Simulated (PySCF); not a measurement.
# NiBr₄: ligand-field states, part 3 of 3

PySCF 2.14.0. Atoms count from 0. The steps go on from the part before.

## Step 8: Ligand-field states: state-averaged CASSCF (angle to the S4 axis at 80°)

What the job is given:

```
{"job": {"kind": "lf", "basis": {"metal": "x2c-TZVPall", "ligand": "x2c-SVPall"}, "nevpt": true, "reuse": true}, "charge": 0, "metal": "Ni", "open_shell": "d6"}
Ni     0.000000     0.000000     0.000000
Br     1.545929     1.545929     0.385499
Br    -1.545929    -1.545929     0.385499
Br    -1.545929     1.545929    -0.385499
Br     1.545929    -1.545929    -0.385499
```

With the program's defaults for keys left out, this is: state-averaged CASSCF of the metal d shell, SC-NEVPT2 on the averaged canonical orbitals, state-interaction spin-orbit coupling.

What it wrote:

```text
basis functions 176, electrons 168, active (6e, 5o)
start from the orbitals of the previous structure
stage 1: DIIS on the effective Fock matrix, level shift 0.30
cycle   1  E = -11931.0523692676  dE = -1.193e+04  max|g| = 2.314e+00
cycle   2  E = -11933.7595609122  dE = -2.707e+00  max|g| = 5.686e-01
cycle   3  E = -11933.8456135544  dE = -8.605e-02  max|g| = 3.568e-01
cycle   4  E = -11934.1019971696  dE = -2.564e-01  max|g| = 1.832e-01
cycle   5  E = -11934.1257840411  dE = -2.379e-02  max|g| = 1.491e-01
cycle   6  E = -11934.1416037999  dE = -1.582e-02  max|g| = 1.737e-01
cycle   7  E = -11934.1649162513  dE = -2.331e-02  max|g| = 7.428e-02
cycle   8  E = -11934.1151527333  dE =  4.976e-02  max|g| = 1.975e-01
cycle   9  E = -11933.7483225239  dE =  3.668e-01  max|g| = 5.968e-01
cycle  10  E = -11933.0347421517  dE =  7.136e-01  max|g| = 8.294e-01
...
cycle 110  E = -11934.7660486056  dE = -5.304e-05  max|g| = 1.058e-03
cycle 111  E = -11934.7660693998  dE = -2.079e-05  max|g| = 1.009e-03
cycle 112  E = -11934.7660790292  dE = -9.629e-06  max|g| = 7.634e-04
cycle 113  E = -11934.7660853828  dE = -6.354e-06  max|g| = 5.670e-04
cycle 114  E = -11934.7660911576  dE = -5.775e-06  max|g| = 6.967e-04
cycle 115  E = -11934.7660955599  dE = -4.402e-06  max|g| = 7.738e-04
cycle 116  E = -11934.7660967686  dE = -1.209e-06  max|g| = 1.439e-03
cycle 117  E = -11934.7660986582  dE = -1.890e-06  max|g| = 2.074e-04
cycle 118  E = -11934.7660992210  dE = -5.628e-07  max|g| = 3.027e-04
cycle 119  E = -11934.7660996374  dE = -4.163e-07  max|g| = 1.661e-04
cycle 120  E = -11934.7660999205  dE = -2.831e-07  max|g| = 1.082e-04
not converged, last average energy = -11934.7660999205

 mult deg   label        CASSCF/cm-1   NEVPT2/cm-1
   1   1   1G                  0.0           0.0
   3   1   3F             -78355.9      219074.2
   1   1   1G              -7597.7      366292.3
   3   1   3F              -9050.8      425458.3
   3   1   3F             -23849.7      435430.7
   1   1   1G             -20727.9      485541.2
   1   1   1D              -3997.2      510352.1
   3   1   3F             -14300.3      511680.7
   3   1   3F             -12444.9      516380.2
   1   1   1G             -44335.6      524133.6
   3   1   3F             -68750.4      540586.8
   1   1   1G             -64468.9      546626.2
   1   1   1I             -65040.0      551742.8
   3   1   3F             -66323.0      584301.1
   3   1   3F             -50759.0      585000.2
   1   1   1G             -48783.2      587691.5
   1   1   1D             -66182.4      588989.1
   1   1   1G             -49779.7      595625.3
   3   1   3F             -53389.5      596763.4
   3   1   3F             -58141.4      598438.1
   1   1   1G             -83094.4      598894.9
   1   1   1G             -56267.9      599987.3
   1   1   1G             -83114.5      604589.8
   1   1   1D            -107097.3      608210.1
   1   1   1I            -139396.3      609503.4
   1   1   1G             -57064.9      609769.8
   5   1   5D            -136880.4      609809.5
   3   1   3F             -59919.3      610078.7
   3   1   3H            -140136.1      610382.3
   3   1   3H            -130836.5      610708.0
   3   1   3F            -146640.9      611130.2
   1   1   1I            -145005.8      611828.6
   3   1   3H            -130390.2      613907.1
   3   1   3F            -136186.0      614423.2
   1   1   1G            -132562.5      614562.4
   5   1   5D            -126561.9      614895.8
   1   1   1I            -124988.5      615330.4
   1   1   1I            -111787.9      615335.1
   3   1   3G            -142483.7      615448.1
   3   1   3F            -128408.8      616688.0
   1   1   1G            -138948.3      616705.3
   3   1   3F             -88671.7      617342.1
   5   1   5D            -135506.8      617572.4
   3   1   3G            -121245.2      617721.5
   3   1   3D            -122470.7      618187.1
   3   1   3F            -104095.0      618611.2
   1   1   1G            -118319.0      618869.4
   1   1   1F            -123104.3      619189.7
   3   1   3D            -107212.4      619919.7
   3   1   3G            -126848.5      620688.7
   5   1   5D            -141571.1      621061.6
   3   1   3F            -106523.6      621619.4
   3   1   3H            -115135.5      621839.5
   1   1   1I            -120898.6      621862.7
   3   1   3F            -121563.6      622620.4
   1   1   1G             -85695.5      622800.2
   3   1   3H            -115448.8      623290.7
   3   1   3F            -103686.3      625951.8
   3   1   3F            -102982.6      628237.3
   1   1   1G             -99291.8      629092.0

spin-orbit levels / cm-1
      0.00  x1  1G 1.00
 219073.96  x1  3F 1.00
 219073.98  x1  3F 1.00
 219074.18  x1  3F 1.00
 366291.71  x1  1G 1.00
 425457.60  x1  3F 1.00
 425457.75  x2  3F 1.00
 435429.63  x1  3F 1.00
 435429.66  x2  3F 1.00
 485539.76  x1  1G 1.00
 510350.76  x1  1D 1.00
 511677.10  x1  3F 1.00
 511678.19  x1  3F 1.00
 511678.52  x1  3F 1.00
 516377.76  x1  3F 1.00
 516378.66  x1  3F 1.00
 516378.68  x1  3F 1.00
 524132.84  x1  1G 1.00
 540585.28  x1  3F 1.00
 540586.20  x1  3F 1.00
 540586.64  x1  3F 1.00
 546625.67  x1  1G 1.00
 551742.00  x1  1I 1.00
 584296.90  x1  3F 1.00
 584299.16  x2  3F 1.00
 584995.38  x1  3F 1.00
 584997.61  x1  3F 1.00
 584997.88  x1  3F 1.00
 587688.48  x1  1G 1.00
 588980.87  x1  1D 1.00
```

It took 72 s on 1 thread of Arm Neoverse V2, shared host; peak memory 0.54 GiB.

**What went wrong.** The run did not converge. Numbers from the part that failed are no properties of the molecule.

## Step 9: Ligand-field states: state-averaged CASSCF (angle to the S4 axis at 90°)

What the job is given:

```
{"job": {"kind": "lf", "basis": {"metal": "x2c-TZVPall", "ligand": "x2c-SVPall"}, "nevpt": true, "reuse": true}, "charge": 0, "metal": "Ni", "open_shell": "d6"}
Ni     0.000000     0.000000     0.000000
Br     1.569777     1.569777     0.000000
Br    -1.569777    -1.569777     0.000000
Br    -1.569777     1.569777     0.000000
Br     1.569777    -1.569777     0.000000
```

With the program's defaults for keys left out, this is: state-averaged CASSCF of the metal d shell, SC-NEVPT2 on the averaged canonical orbitals, state-interaction spin-orbit coupling.

What it wrote:

```text
basis functions 176, electrons 168, active (6e, 5o)
start from the orbitals of the previous structure
stage 1: DIIS on the effective Fock matrix, level shift 0.30
cycle   1  E = -11930.0816831087  dE = -1.193e+04  max|g| = 2.500e+00
cycle   2  E = -11933.4602075158  dE = -3.379e+00  max|g| = 7.106e-01
cycle   3  E = -11933.9985155562  dE = -5.383e-01  max|g| = 3.851e-01
cycle   4  E = -11933.9410851695  dE =  5.743e-02  max|g| = 3.850e-01
cycle   5  E = -11933.7895638595  dE =  1.515e-01  max|g| = 3.855e-01
cycle   6  E = -11933.7381736100  dE =  5.139e-02  max|g| = 4.264e-01
cycle   7  E = -11933.6673236001  dE =  7.085e-02  max|g| = 6.182e-01
cycle   8  E = -11933.4994366914  dE =  1.679e-01  max|g| = 6.864e-01
cycle   9  E = -11932.7801047392  dE =  7.193e-01  max|g| = 9.857e-01
cycle  10  E = -11932.8452560670  dE = -6.515e-02  max|g| = 9.323e-01
...
cycle 110  E = -11934.7575415946  dE = -5.521e-06  max|g| = 9.332e-04
cycle 111  E = -11934.7575440051  dE = -2.410e-06  max|g| = 5.675e-04
cycle 112  E = -11934.7575459361  dE = -1.931e-06  max|g| = 4.274e-04
cycle 113  E = -11934.7575485393  dE = -2.603e-06  max|g| = 6.709e-04
cycle 114  E = -11934.7575513146  dE = -2.775e-06  max|g| = 6.832e-04
cycle 115  E = -11934.7575553028  dE = -3.988e-06  max|g| = 5.366e-04
cycle 116  E = -11934.7575590649  dE = -3.762e-06  max|g| = 4.975e-04
cycle 117  E = -11934.7575627040  dE = -3.639e-06  max|g| = 5.750e-04
cycle 118  E = -11934.7575664053  dE = -3.701e-06  max|g| = 4.847e-04
cycle 119  E = -11934.7575704757  dE = -4.070e-06  max|g| = 5.019e-04
cycle 120  E = -11934.7575741821  dE = -3.706e-06  max|g| = 4.619e-04
not converged, last average energy = -11934.7575741821

 mult deg   label        CASSCF/cm-1   NEVPT2/cm-1
   1   1   1G                  0.0           0.0
   1   1   1G              -3495.5      316808.3
   3   1   3F              -8732.1      515789.0
   3   1   3F             -10125.7      560104.4
   3   1   3F             -91912.8      635837.8
   3   1   3F             -21025.7      638558.3
   1   1   1G             -51839.2      647227.9
   1   1   1D             -70243.2      659151.5
   1   1   1D             -12943.0      666254.3
   1   1   1G             -15222.7      700333.8
   3   1   3F             -18205.3      708392.1
   1   1   1G             -76772.2      717101.3
   3   1   3F             -80297.9      739807.1
   3   1   3F             -91308.6      771054.1
   1   1   1G             -88653.3      771821.2
   1   1   1G            -119472.0      792676.1
   1   1   1G             -61789.6      797495.8
   3   1   3F             -65335.2      799052.5
   1   1   1G             -63105.1      799601.3
   3   1   3F             -60146.1      799707.1
   3   1   3F            -118760.7      802402.3
   3   1   3F             -63827.2      802534.3
   1   1   1G             -80226.3      803482.3
   1   1   1G             -59610.1      803482.5
   3   1   3F            -161566.4      806198.8
   3   1   3F             -80757.7      806540.2
   1   1   1G            -160497.7      806723.1
   1   1   1G             129182.8      806867.9
   1   1   1G             -68649.9      806961.1
   3   1   3F             -61535.9      809938.8
   3   1   3F            -148174.3      810228.8
   5   1   5D            -151952.7      810252.5
   1   1   1G             -58865.4      810599.0
   1   1   1I            -156925.9      810968.2
   3   1   3F            -157508.0      811115.3
   1   1   1G            -154548.3      811865.9
   1   1   1I             -91534.7      812496.8
   3   1   3F            -157068.4      812880.7
   3   1   3F            -145417.9      813120.1
   1   1   1I            -140727.5      813446.6
   3   1   3H            -146776.0      814346.7
   5   1   5D            -152198.8      815437.0
   5   1   5D            -150687.7      815498.4
   1   1   1G            -150253.5      815878.4
   3   1   3F            -153479.1      816211.6
   1   1   1G            -140019.4      817676.1
   1   1   1G            -135229.1      818114.1
   3   1   3D            -137775.1      819637.3
   3   1   3G            -142635.8      819702.8
   1   1   1I            -139046.4      820005.0
   1   1   1I             -96033.3      820526.4
   1   1   1G             -95541.7      820554.7
   3   1   3H            -118924.8      820683.8
   3   1   3H            -147528.4      821386.6
   1   1   1I            -138640.2      821561.7
   3   1   3H            -139978.5      821629.2
   3   1   3H            -137241.8      822120.7
   3   1   3F            -117403.8      824995.0
   5   1   5D            -141994.6      825121.0
   3   1   3G            -138186.5      826662.8

spin-orbit levels / cm-1
      0.00  x1  1G 1.00
 316808.12  x1  1G 1.00
 515788.67  x1  3F 1.00
 515788.72  x1  3F 1.00
 515788.82  x1  3F 1.00
 560103.59  x1  3F 1.00
 560103.94  x1  3F 1.00
 560104.02  x1  3F 1.00
 635836.55  x1  3F 1.00
 635837.68  x2  3F 1.00
 638557.31  x3  3F 1.00
 647227.75  x1  1G 1.00
 659151.12  x1  1D 1.00
 666253.21  x1  1D 1.00
 700333.12  x1  1G 1.00
 708391.27  x2  3F 1.00
 708391.31  x1  3F 1.00
 717099.96  x1  1G 1.00
 739805.47  x1  3F 1.00
 739805.49  x2  3F 1.00
 771052.51  x1  3F 1.00
 771052.68  x1  3F 1.00
 771053.03  x1  3F 1.00
 771819.84  x1  1G 1.00
 792669.73  x1  1G 1.00
 797491.68  x1  1G 1.00
 799042.44  x1  3F 0.99
 799047.73  x1  3F 1.00
 799047.82  x1  3F 1.00
 799602.01  x1  1G 0.99
```

It took 74 s on 1 thread of Arm Neoverse V2, shared host; peak memory 0.54 GiB.

Diagnosis: The run did not converge. Numbers from the part that failed are no properties of the molecule.

## Step 10: Outcome

The summary covers parts 1 to 3.

```
           quantity                               value
ligand-field states       no level gives a usable value
               runs  2 failed, 0 ended on unsound input
```

What this shows: Steps 2, 3, 4, 5, 6, 7 are set aside: its active space failed the test for the metal's shell.
